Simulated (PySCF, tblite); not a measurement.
# C2H8AlAs: dynamics, then NMR shifts and electronic excitations on frames


Programs: tblite 0.8.0 and PySCF 2.14.0, with density-fitted response routines of our own. Each step states its level of theory. These are calculated values for one molecule in the gas phase, unless marked as measured. Atoms count from 0, in the outputs and in this text.

### 1 The molecule as given

12 atoms, charge 0, multiplicity 1; geometry from: GFN2-xTB.

Bonds of the start (Å): C0–C1 1.34, C1–Al2 1.99, Al2–As3 2.64, C0–H4 1.08, C0–H5 1.09, C1–H6 1.09, Al2–H7 1.57, Al2–H8 1.57, As3–H9 1.51, As3–H10 1.49, As3–H11 1.49.

### 2 A short Langevin run with GFN2-xTB

Job settings and geometry (Å):

```
{"job": {"kind": "md", "xc": "GFN2-xTB", "basis": "xTB", "temperature": 300, "steps": 2000, "every": 50, "frames": 5}, "charge": 0, "multiplicity": 1}
C      2.069340     0.376694     0.234566
C      1.560559    -0.837544     0.464234
Al    -0.090688    -1.113450    -0.605751
As    -1.594174     0.904506     0.185786
H      3.008937     0.742358     0.629778
H      1.531066     1.076344    -0.407956
H      2.146457    -1.499415     1.102834
H     -0.095477    -0.587906    -2.083969
H     -1.238028    -2.124786    -0.251103
H     -2.249414     2.225480     0.492260
H     -2.418596     0.235840     1.229044
H     -2.628783     0.601194    -0.839231
```

With the program's defaults for keys left out, this is: GFN2-xTB Langevin dynamics, gas phase.

Command:

```sh
$ OMP_NUM_THREADS=1 python probes_run.py task.json out
```

This one command runs all jobs of the session in turn.

The log of the run:

```text
t/fs     T/K      E/eV
    0.0   261.5   -319.30936
   25.0   211.4   -319.05485
   50.0   349.7   -318.93416
   75.0   311.5   -318.98434
  100.0   251.4   -319.02095
  125.0   284.8   -318.89885
  150.0   176.3   -318.74793
  175.0   269.6   -318.82913
  200.0   211.7   -318.91258
  225.0   312.2   -319.06994
  250.0   326.4   -319.04143
  275.0   214.5   -319.02478
  300.0   234.9   -319.03162
  325.0   222.6   -318.97896
  350.0   325.5   -319.03531
  375.0   256.6   -319.04591
  400.0   257.1   -318.99692
  425.0   212.0   -318.87598
  450.0   384.6   -318.95391
  475.0   274.9   -318.98081
  500.0   292.5   -318.93065
  525.0   240.9   -318.86624
  550.0   217.5   -318.86517
  575.0   218.5   -319.02861
  600.0   213.6   -318.94839
  625.0   218.9   -318.76762
  650.0   306.5   -318.92515
  675.0   215.9   -318.85271
  700.0   279.6   -318.92504
  725.0   319.1   -318.94955
  750.0   343.8   -319.06797
  775.0   258.3   -318.96978
  800.0   235.0   -318.92829
  825.0   261.2   -318.93981
  850.0   306.1   -318.99738
  875.0   273.6   -318.94635
  900.0   345.5   -319.00269
  925.0   305.3   -318.79822
  950.0   443.1   -318.99969
  975.0   312.1   -318.84678
 1000.0   306.6   -318.83414
```

Distance from the start (root mean square after alignment): 0 fs 0.00 Å, 200 fs 1.09 Å, 400 fs 1.07 Å, 600 fs 1.13 Å, 800 fs 0.99 Å, 1000 fs 1.16 Å.

Positions (Å) and forces (eV/Å) at 1000 fs:

```xyz
12

C     1.071    0.704    1.717   -0.046    0.915   -0.077
C     1.027   -0.593    1.497   -0.004   -1.712    0.843
Al    0.206   -1.144   -0.249    0.269   -0.073    0.386
As   -2.161   -0.040    0.682   -1.012   -0.301   -0.717
H     1.627    1.175    2.509   -0.177    0.208    0.230
H     0.506    1.333    1.034    0.329    0.500   -0.160
H     1.426   -1.209    2.354    0.132    0.291   -1.048
H     0.876   -0.675   -1.632   -0.418   -0.043    0.366
H    -0.700   -2.401   -0.157    0.066   -0.200   -0.411
H    -2.763   -1.426    0.606    0.169    0.277    0.271
H    -2.373   -0.043   -0.853    0.130    0.190    0.481
H    -3.617    0.507    0.876    0.563   -0.052   -0.164
```

### 3 Nuclear shieldings: 250 fs, PBE0/pcSseg-1

Job settings and geometry (Å):

```
{"job": {"kind": "nmr", "xc": "PBE0", "basis": "pcSseg-1", "pop": false}, "charge": 0, "multiplicity": 1}
C      1.873500     1.000700     0.215100
C      1.368300    -0.087000     0.797700
Al    -0.270000    -1.059100     0.249900
As    -2.208300     0.883800     0.147200
H      2.881000     1.319900     0.380000
H      1.387700     1.478300    -0.649500
H      2.080100    -0.515700     1.535800
H     -0.331900    -1.565300    -1.276300
H     -1.174200    -1.589300     1.405700
H     -2.446200     1.479500     1.481100
H     -3.614100     1.252700    -0.218800
H     -1.632000     2.250300    -0.273100
```

With the program's defaults for keys left out, this is: GIAO PBE0/pcSseg-1 NMR shielding, non-relativistic, gas phase.

The log of the run:

```text
coarse grid: 43824 points
cycle   1  E = -2558.4633596922  dE = -8.691e-01  |g| = 7.669e-01  |ddm| = 3.018e+00
cycle   2  E = -2558.4542505417  dE =  9.109e-03  |g| = 6.477e-01  |ddm| = 8.023e-01
cycle   3  E = -2558.5098396752  dE = -5.559e-02  |g| = 1.310e-01  |ddm| = 5.610e-01
cycle   4  E = -2558.5132401483  dE = -3.400e-03  |g| = 6.220e-02  |ddm| = 1.428e-01
cycle   5  E = -2558.5141649423  dE = -9.248e-04  |g| = 9.489e-03  |ddm| = 4.883e-02
cycle   6  E = -2558.5141916340  dE = -2.669e-05  |g| = 1.768e-03  |ddm| = 1.085e-02
cycle   7  E = -2558.5141924354  dE = -8.015e-07  |g| = 4.013e-04  |ddm| = 1.978e-03
final grid: 90360 points
cycle   8  E = -2558.5141540774  dE = -2.586e-08  |g| = 3.953e-04  |ddm| = 1.106e-03
cycle   9  E = -2558.5141540747  dE =  2.716e-09  |g| = 4.411e-04  |ddm| = 6.906e-04
cycle  10  E = -2558.5141541003  dE = -2.558e-08  |g| = 2.312e-05  |ddm| = 3.459e-04
cycle  11  E = -2558.5141541003  dE = -6.366e-11  |g| = 3.422e-06  |ddm| = 2.072e-05
converged SCF energy = -2558.5141541003

GIAO shielding tensors (ppm)
atom      isotropic    diamagn.    paramagn.     s11        s22        s33       span
  0 C       37.714     254.622    -216.908    -93.641     46.315    160.469    254.109
  1 C       31.722     256.784    -225.063    -96.958     16.831    175.292    272.249
  2 Al     416.371     794.447    -378.076    387.116    417.771    444.226     57.110
  3 As    1914.436    2878.049    -963.613   1833.651   1944.439   1965.219    131.567
  4 H       25.054      29.381      -4.327     21.937     24.604     28.621      6.684
  5 H       25.299      32.594      -7.295     21.872     24.326     29.699      7.827
  6 H       24.610      29.018      -4.408     22.238     25.053     26.540      4.302
  7 H       26.604      28.066      -1.462     23.679     25.259     30.875      7.197
  8 H       26.788      28.678      -1.890     22.685     26.477     31.201      8.515
  9 H       29.020      29.728      -0.708     22.101     23.042     41.916     19.816
 10 H       28.404      27.767       0.638     21.408     22.063     41.741     20.332
 11 H       28.039      29.055      -1.016     21.240     22.800     40.077     18.837
```

Run time: 8.7 s. Hardware: 1 thread of AMD EPYC 9R14, shared host; peak memory 0.8 GiB.

Shifts follow as δ = σ(reference) − σ, with reference shieldings (ppm) from runs at the same level and on the same kind of geometry: 1H TMS 31.72, 13C TMS 186.9, 27Al AlH4- 490.0, 75As AsH3 1989. The references are single molecules in the gas phase. Shifts against hydride references such as AlH4− lie on their own scale. Each atom is listed at this fixed geometry, with no averaging over motion; a spectrum would average atoms that exchange fast.

```tsv
atoms	environment	σ (ppm)	δ (ppm)
C1	carbon bonded to C, Al, H	31.7	155.2
C0	carbon bonded to C, 2 H	37.7	149.2
H6	hydrogen on a carbon bonded to C, Al	24.61	7.11
H4	hydrogen on a carbon bonded to C	25.05	6.66
H5	hydrogen on a carbon bonded to C	25.30	6.42
H7	hydrogen on an aluminium bonded to C, As	26.60	5.11
H8	hydrogen on an aluminium bonded to C, As	26.79	4.93
H11	hydrogen on an arsenic bonded to Al	28.04	3.68
H10	hydrogen on an arsenic bonded to Al	28.40	3.31
H9	hydrogen on an arsenic bonded to Al	29.02	2.70
Al2	aluminium bonded to C, As, 2 H	416.4	73.6
As3	arsenic bonded to Al, 3 H	1914	74
```

### 4 Ultraviolet spectrum: 250 fs, PBE0/def2-SVPD

Same as in step 3 but for these lines:

```diff
@@ -1,2 +1,2 @@
-{"job": {"kind": "nmr", "xc": "PBE0", "basis": "pcSseg-1", "pop": false}, "charge": 0, "multiplicity": 1}
+{"job": {"kind": "uv", "xc": "PBE0", "basis": "def2-SVPD", "nstates": 5, "ntriplets": 0}, "charge": 0, "multiplicity": 1}
 C      1.873500     1.000700     0.215100
```

Level: TDDFT PBE0/def2-SVPD, vertical, gas phase, core orbitals frozen in the response.

The log of the run:

```text
coarse grid: 43824 points
cycle   1  E = -2558.3278953599  dE = -7.924e-01  |g| = 3.742e-01  |ddm| = 4.077e+00
cycle   2  E = -2558.3192846038  dE =  8.611e-03  |g| = 4.116e-01  |ddm| = 9.956e-01
cycle   3  E = -2558.3627910920  dE = -4.351e-02  |g| = 6.776e-02  |ddm| = 5.385e-01
cycle   4  E = -2558.3638387943  dE = -1.048e-03  |g| = 3.165e-02  |ddm| = 1.025e-01
cycle   5  E = -2558.3640920881  dE = -2.533e-04  |g| = 6.293e-03  |ddm| = 4.178e-02
cycle   6  E = -2558.3641039533  dE = -1.187e-05  |g| = 1.205e-03  |ddm| = 9.607e-03
cycle   7  E = -2558.3641043034  dE = -3.501e-07  |g| = 1.017e-04  |ddm| = 2.278e-03
final grid: 90360 points
cycle   8  E = -2558.3640406099  dE = -4.794e-08  |g| = 8.351e-05  |ddm| = 5.381e-03
cycle   9  E = -2558.3640406093  dE =  6.266e-10  |g| = 1.044e-04  |ddm| = 4.110e-04
cycle  10  E = -2558.3640406118  dE = -2.529e-09  |g| = 2.124e-05  |ddm| = 1.490e-04
cycle  11  E = -2558.3640406119  dE = -1.128e-10  |g| = 7.363e-06  |ddm| = 3.396e-05
converged SCF energy = -2558.3640406119

Static polarisability (au): isotropic 91.445, principal 75.698 94.513 104.123

Singlet excitations
state   eV       nm        f      main configurations
  1   5.2303    237.0   0.03508   H->L 0.50, H-1->L 0.44
  2   5.3691    230.9   0.00981   H-1->L 0.48, H->L 0.43
  3   5.9210    209.4   0.05192   H-2->L 0.87
  4   6.1865    200.4   0.03826   H-1->L+2 0.49, H-1->L+3 0.28
  5   6.2228    199.2   0.00515   H->L+1 0.73, H->L+2 0.19
```

It took 10 s on 1 thread of AMD EPYC 9R14, shared host; peak memory 0.67 GiB.

Frontier orbitals and where they lie:

```tsv
orbital	eV	atoms
HOMO−3	-8.86	As3 31 %, Al2 17 %, H7 14 %
HOMO−2	-8.15	Al2 26 %, H8 22 %, H7 13 %
HOMO−1	-7.65	C1 30 %, Al2 23 %, C0 12 %
HOMO	-7.45	C0 32 %, C1 30 %, Al2 12 %
LUMO	-1.08	As3 30 %, Al2 22 %, H10 16 %
LUMO+1	-0.27	As3 49 %, H11 25 %, Al2 8 %
LUMO+2	-0.21	As3 39 %, Al2 14 %, H9 14 %
```

With each of the 5 states as a Gaussian band of 0.4 eV half-width at 1/e, the curve within the window shown has maxima at 206 nm (ε 3,500) L/(mol cm). Beyond the last state computed it falls off for lack of states. The curve at chosen wavelengths:

| nm | ε (L/mol/cm) |
| --- | --- |
| 190 | 1102 |
| 193 | 1700 |
| 196 | 2341 |
| 199 | 2915 |
| 202 | 3319 |
| 205 | 3493 |
| 208 | 3435 |
| 212 | 3095 |
| 215 | 2758 |
| 218 | 2444 |
| 221 | 2211 |
| 224 | 2076 |
| 227 | 2018 |
| 230 | 2000 |
| 233 | 1977 |
| 236 | 1916 |
| 239 | 1800 |
| 242 | 1630 |
| 245 | 1421 |
| 249 | 1114 |
| 252 | 889 |
| 255 | 685 |
| 258 | 511 |
| 261 | 370 |
| 264 | 260 |
| 267 | 178 |

Ground-state properties from the same run:

```tsv
property	computed
dipole moment (D)	2.61
polarisability (Å³)	13.55
HOMO–LUMO gap (eV)	6.37
−ε(HOMO) (eV)	7.45
```

### 5 NMR shieldings: 425 fs, PBE0/pcSseg-1

Job settings and geometry (Å):

```
{"job": {"kind": "nmr", "xc": "PBE0", "basis": "pcSseg-1", "pop": false}, "charge": 0, "multiplicity": 1}
C      0.958300     1.111200     0.477300
C      1.139200    -0.032500     1.204900
Al    -0.279000    -1.382700     1.003600
As    -2.280000     0.427100     0.210300
H      1.665700     1.978500     0.651200
H      0.275700     1.089300    -0.421300
H      1.898600    -0.095900     2.027100
H     -0.494400    -2.009700    -0.431400
H     -1.129300    -2.103100     2.132100
H     -2.352100     0.815300     1.742500
H     -3.698900    -0.235300     0.116200
H     -2.937100     1.731300    -0.099200
```

With the program's defaults for keys left out, this is: GIAO PBE0/pcSseg-1 NMR shielding, non-relativistic, gas phase.

The log of the run:

```text
coarse grid: 43824 points
cycle   1  E = -2558.4524649762  dE = -9.726e-01  |g| = 7.508e-01  |ddm| = 2.986e+00
cycle   2  E = -2558.4433975333  dE =  9.067e-03  |g| = 6.250e-01  |ddm| = 7.390e-01
cycle   3  E = -2558.4916587302  dE = -4.826e-02  |g| = 1.544e-01  |ddm| = 5.330e-01
cycle   4  E = -2558.4966275260  dE = -4.969e-03  |g| = 7.049e-02  |ddm| = 1.613e-01
cycle   5  E = -2558.4978169777  dE = -1.189e-03  |g| = 9.846e-03  |ddm| = 5.535e-02
cycle   6  E = -2558.4978458941  dE = -2.892e-05  |g| = 1.953e-03  |ddm| = 1.139e-02
cycle   7  E = -2558.4978468407  dE = -9.466e-07  |g| = 4.722e-04  |ddm| = 2.109e-03
final grid: 90360 points
cycle   8  E = -2558.4977946560  dE = -3.792e-08  |g| = 4.992e-04  |ddm| = 1.411e-03
cycle   9  E = -2558.4977946474  dE =  8.604e-09  |g| = 5.891e-04  |ddm| = 1.003e-03
cycle  10  E = -2558.4977946946  dE = -4.728e-08  |g| = 3.888e-05  |ddm| = 4.987e-04
cycle  11  E = -2558.4977946949  dE = -2.356e-10  |g| = 2.263e-05  |ddm| = 5.052e-05
converged SCF energy = -2558.4977946949

GIAO shielding tensors (ppm)
atom      isotropic    diamagn.    paramagn.     s11        s22        s33       span
  0 C       26.594     255.429    -228.835   -113.995     48.052    145.725    259.720
  1 C       18.435     258.049    -239.614   -116.982     -2.423    174.709    291.691
  2 Al     357.059     795.244    -438.185    294.324    365.612    411.241    116.917
  3 As    1903.309    2877.817    -974.507   1703.083   1951.359   2055.485    352.402
  4 H       23.711      27.996      -4.285     20.100     23.116     27.917      7.817
  5 H       23.463      31.208      -7.745     18.673     23.821     27.896      9.223
  6 H       23.567      28.938      -5.372     19.933     24.905     25.861      5.928
  7 H       25.948      28.899      -2.951     22.584     25.641     29.619      7.035
  8 H       26.309      28.581      -2.272     23.030     25.339     30.558      7.528
  9 H       27.367      27.203       0.164     21.315     22.807     37.977     16.662
 10 H       27.825      27.041       0.784     20.931     22.170     40.374     19.442
 11 H       28.503      28.529      -0.026     21.644     23.062     40.802     19.159
```

Wall time 8.5 s (1 thread of AMD EPYC 9R14, shared host); peak memory 0.81 GiB.

Key values: δ C1 168.5, C0 160.3, Al2 132.9, As3 85, H5 8.25, H6 8.15 ppm.

### 6 Ultraviolet spectrum: 425 fs, PBE0/def2-SVPD

Same as in step 5 but for these lines:

```diff
@@ -1,2 +1,2 @@
-{"job": {"kind": "nmr", "xc": "PBE0", "basis": "pcSseg-1", "pop": false}, "charge": 0, "multiplicity": 1}
+{"job": {"kind": "uv", "xc": "PBE0", "basis": "def2-SVPD", "nstates": 5, "ntriplets": 0}, "charge": 0, "multiplicity": 1}
 C      0.958300     1.111200     0.477300
```

With the program's defaults for keys left out, this is: TDDFT PBE0/def2-SVPD, vertical, gas phase, core orbitals frozen in the response.

The log of the run:

```text
coarse grid: 43824 points
cycle   1  E = -2558.3170739561  dE = -8.956e-01  |g| = 3.526e-01  |ddm| = 3.970e+00
cycle   2  E = -2558.3078730977  dE =  9.201e-03  |g| = 3.934e-01  |ddm| = 9.817e-01
cycle   3  E = -2558.3469025127  dE = -3.903e-02  |g| = 8.253e-02  |ddm| = 5.115e-01
cycle   4  E = -2558.3485790023  dE = -1.676e-03  |g| = 3.160e-02  |ddm| = 1.115e-01
cycle   5  E = -2558.3488385768  dE = -2.596e-04  |g| = 6.652e-03  |ddm| = 4.150e-02
cycle   6  E = -2558.3488514147  dE = -1.284e-05  |g| = 1.445e-03  |ddm| = 9.948e-03
cycle   7  E = -2558.3488519020  dE = -4.873e-07  |g| = 1.516e-04  |ddm| = 2.655e-03
final grid: 90360 points
cycle   8  E = -2558.3487846261  dE = -6.883e-08  |g| = 1.507e-04  |ddm| = 5.196e-03
cycle   9  E = -2558.3487846211  dE =  5.044e-09  |g| = 2.171e-04  |ddm| = 6.201e-04
cycle  10  E = -2558.3487846322  dE = -1.111e-08  |g| = 3.646e-05  |ddm| = 2.702e-04
cycle  11  E = -2558.3487846325  dE = -3.502e-10  |g| = 1.161e-05  |ddm| = 6.104e-05
converged SCF energy = -2558.3487846325

Static polarisability (au): isotropic 92.427, principal 75.888 96.873 104.522

Singlet excitations
state   eV       nm        f      main configurations
  1   4.4854    276.4   0.00756   H->L 0.97
  2   5.1456    241.0   0.00740   H-1->L 0.88
  3   5.4184    228.8   0.00605   H->L+1 0.64, H-2->L 0.23
  4   5.5899    221.8   0.02291   H-2->L 0.71, H->L+1 0.17
  5   5.9105    209.8   0.02668   H->L+2 0.50, H-1->L+1 0.34
```

Run time: 9.5 s. Hardware: 1 thread of AMD EPYC 9R14, shared host; peak memory 0.76 GiB.

Key values: HOMO -7.16 eV, LUMO -1.49 eV; lowest singlet 4.49 eV.

### 7 Shielding tensors: 625 fs, PBE0/pcSseg-1

Job settings and geometry (Å):

```
{"job": {"kind": "nmr", "xc": "PBE0", "basis": "pcSseg-1", "pop": false}, "charge": 0, "multiplicity": 1}
C      1.082300     0.934900     1.093600
C      1.274700    -0.343200     1.167300
Al    -0.316400    -1.621300     0.908700
As    -2.289200     0.084100     0.294400
H      1.756000     1.698000     1.524700
H      0.121900     1.278000     0.726500
H      2.302000    -0.586100     1.456400
H     -0.896500    -2.708300    -0.174000
H     -0.543900    -2.262600     2.361400
H     -2.185800     0.695100     1.706600
H     -3.377900    -0.894300     0.803600
H     -3.468700     1.140600     0.174200
```

With the program's defaults for keys left out, this is: GIAO PBE0/pcSseg-1 NMR shielding, non-relativistic, gas phase.

The log of the run:

```text
coarse grid: 43824 points
cycle   1  E = -2558.4194093809  dE = -8.361e-01  |g| = 7.840e-01  |ddm| = 3.000e+00
cycle   2  E = -2558.4044832993  dE =  1.493e-02  |g| = 6.862e-01  |ddm| = 9.125e-01
cycle   3  E = -2558.4740492264  dE = -6.957e-02  |g| = 1.380e-01  |ddm| = 6.418e-01
cycle   4  E = -2558.4782677979  dE = -4.219e-03  |g| = 5.880e-02  |ddm| = 1.542e-01
cycle   5  E = -2558.4790612065  dE = -7.934e-04  |g| = 1.054e-02  |ddm| = 4.734e-02
cycle   6  E = -2558.4790932651  dE = -3.206e-05  |g| = 2.108e-03  |ddm| = 1.185e-02
cycle   7  E = -2558.4790944344  dE = -1.169e-06  |g| = 4.951e-04  |ddm| = 2.528e-03
final grid: 90360 points
cycle   8  E = -2558.4791048764  dE = -4.978e-08  |g| = 4.676e-04  |ddm| = 1.473e-03
cycle   9  E = -2558.4791048754  dE =  1.033e-09  |g| = 4.954e-04  |ddm| = 9.621e-04
cycle  10  E = -2558.4791049194  dE = -4.402e-08  |g| = 4.233e-05  |ddm| = 4.648e-04
cycle  11  E = -2558.4791049197  dE = -3.420e-10  |g| = 1.489e-05  |ddm| = 4.285e-05
converged SCF energy = -2558.4791049197

GIAO shielding tensors (ppm)
atom      isotropic    diamagn.    paramagn.     s11        s22        s33       span
  0 C       47.756     257.222    -209.466    -67.861     61.429    149.700    217.561
  1 C       29.100     257.795    -228.696    -92.874     17.283    162.891    255.764
  2 Al     346.847     793.115    -446.269    279.254    329.103    432.182    152.928
  3 As    1986.467    2877.302    -890.836   1799.255   1991.235   2168.909    369.654
  4 H       24.902      29.384      -4.482     23.238     23.841     27.626      4.388
  5 H       26.295      34.540      -8.245     22.894     26.718     29.272      6.378
  6 H       24.546      29.123      -4.577     22.191     25.105     26.342      4.151
  7 H       25.090      27.109      -2.019     21.594     24.351     29.325      7.732
  8 H       25.939      27.614      -1.675     23.146     24.562     30.111      6.964
  9 H       28.213      28.209       0.004     21.142     23.214     40.283     19.141
 10 H       28.426      26.611       1.815     20.989     22.630     41.659     20.670
 11 H       26.590      25.206       1.385     20.023     21.466     38.281     18.259
```

Run time: 8.9 s. Hardware: 1 thread of AMD EPYC 9R14, shared host; peak memory 0.8 GiB.

Key values: δ C1 157.8, C0 139.2, Al2 143.1, As3 2, H6 7.17, H4 6.82 ppm.

### 8 Excited states and response: 625 fs, PBE0/def2-SVPD

Same as in step 7 but for these lines:

```diff
@@ -1,2 +1,2 @@
-{"job": {"kind": "nmr", "xc": "PBE0", "basis": "pcSseg-1", "pop": false}, "charge": 0, "multiplicity": 1}
+{"job": {"kind": "uv", "xc": "PBE0", "basis": "def2-SVPD", "nstates": 5, "ntriplets": 0}, "charge": 0, "multiplicity": 1}
 C      1.082300     0.934900     1.093600
```

With the program's defaults for keys left out, this is: TDDFT PBE0/def2-SVPD, vertical, gas phase, core orbitals frozen in the response.

The log of the run:

```text
coarse grid: 43824 points
cycle   1  E = -2558.2849646145  dE = -7.616e-01  |g| = 4.050e-01  |ddm| = 4.253e+00
cycle   2  E = -2558.2714658668  dE =  1.350e-02  |g| = 4.598e-01  |ddm| = 1.183e+00
cycle   3  E = -2558.3281342273  dE = -5.667e-02  |g| = 6.899e-02  |ddm| = 6.434e-01
cycle   4  E = -2558.3293099100  dE = -1.176e-03  |g| = 3.128e-02  |ddm| = 1.151e-01
cycle   5  E = -2558.3295463060  dE = -2.364e-04  |g| = 6.856e-03  |ddm| = 4.416e-02
cycle   6  E = -2558.3295614063  dE = -1.510e-05  |g| = 1.454e-03  |ddm| = 1.211e-02
cycle   7  E = -2558.3295619550  dE = -5.487e-07  |g| = 1.783e-04  |ddm| = 3.050e-03
final grid: 90360 points
cycle   8  E = -2558.3295612892  dE = -7.719e-08  |g| = 1.696e-04  |ddm| = 5.179e-03
cycle   9  E = -2558.3295612901  dE = -8.572e-10  |g| = 1.736e-04  |ddm| = 7.450e-04
cycle  10  E = -2558.3295612987  dE = -8.591e-09  |g| = 2.786e-05  |ddm| = 3.130e-04
cycle  11  E = -2558.3295612989  dE = -1.801e-10  |g| = 1.166e-05  |ddm| = 4.826e-05
converged SCF energy = -2558.3295612989

Static polarisability (au): isotropic 94.505, principal 73.659 101.046 108.809

Singlet excitations
state   eV       nm        f      main configurations
  1   3.7495    330.7   0.00615   H->L 0.98
  2   3.9523    313.7   0.00988   H-1->L 0.98
  3   4.7751    259.6   0.01918   H-2->L 0.98
  4   5.7496    215.6   0.00080   H->L+1 0.98
  5   5.9110    209.8   0.00838   H-1->L+1 0.78, H-1->L+3 0.12
```

Run time: 11 s. Hardware: 1 thread of AMD EPYC 9R14, shared host; peak memory 0.71 GiB.

This run: HOMO -7.28 eV, LUMO -2.43 eV; lowest singlet 3.75 eV.

(Continued in part 2 of 2.)
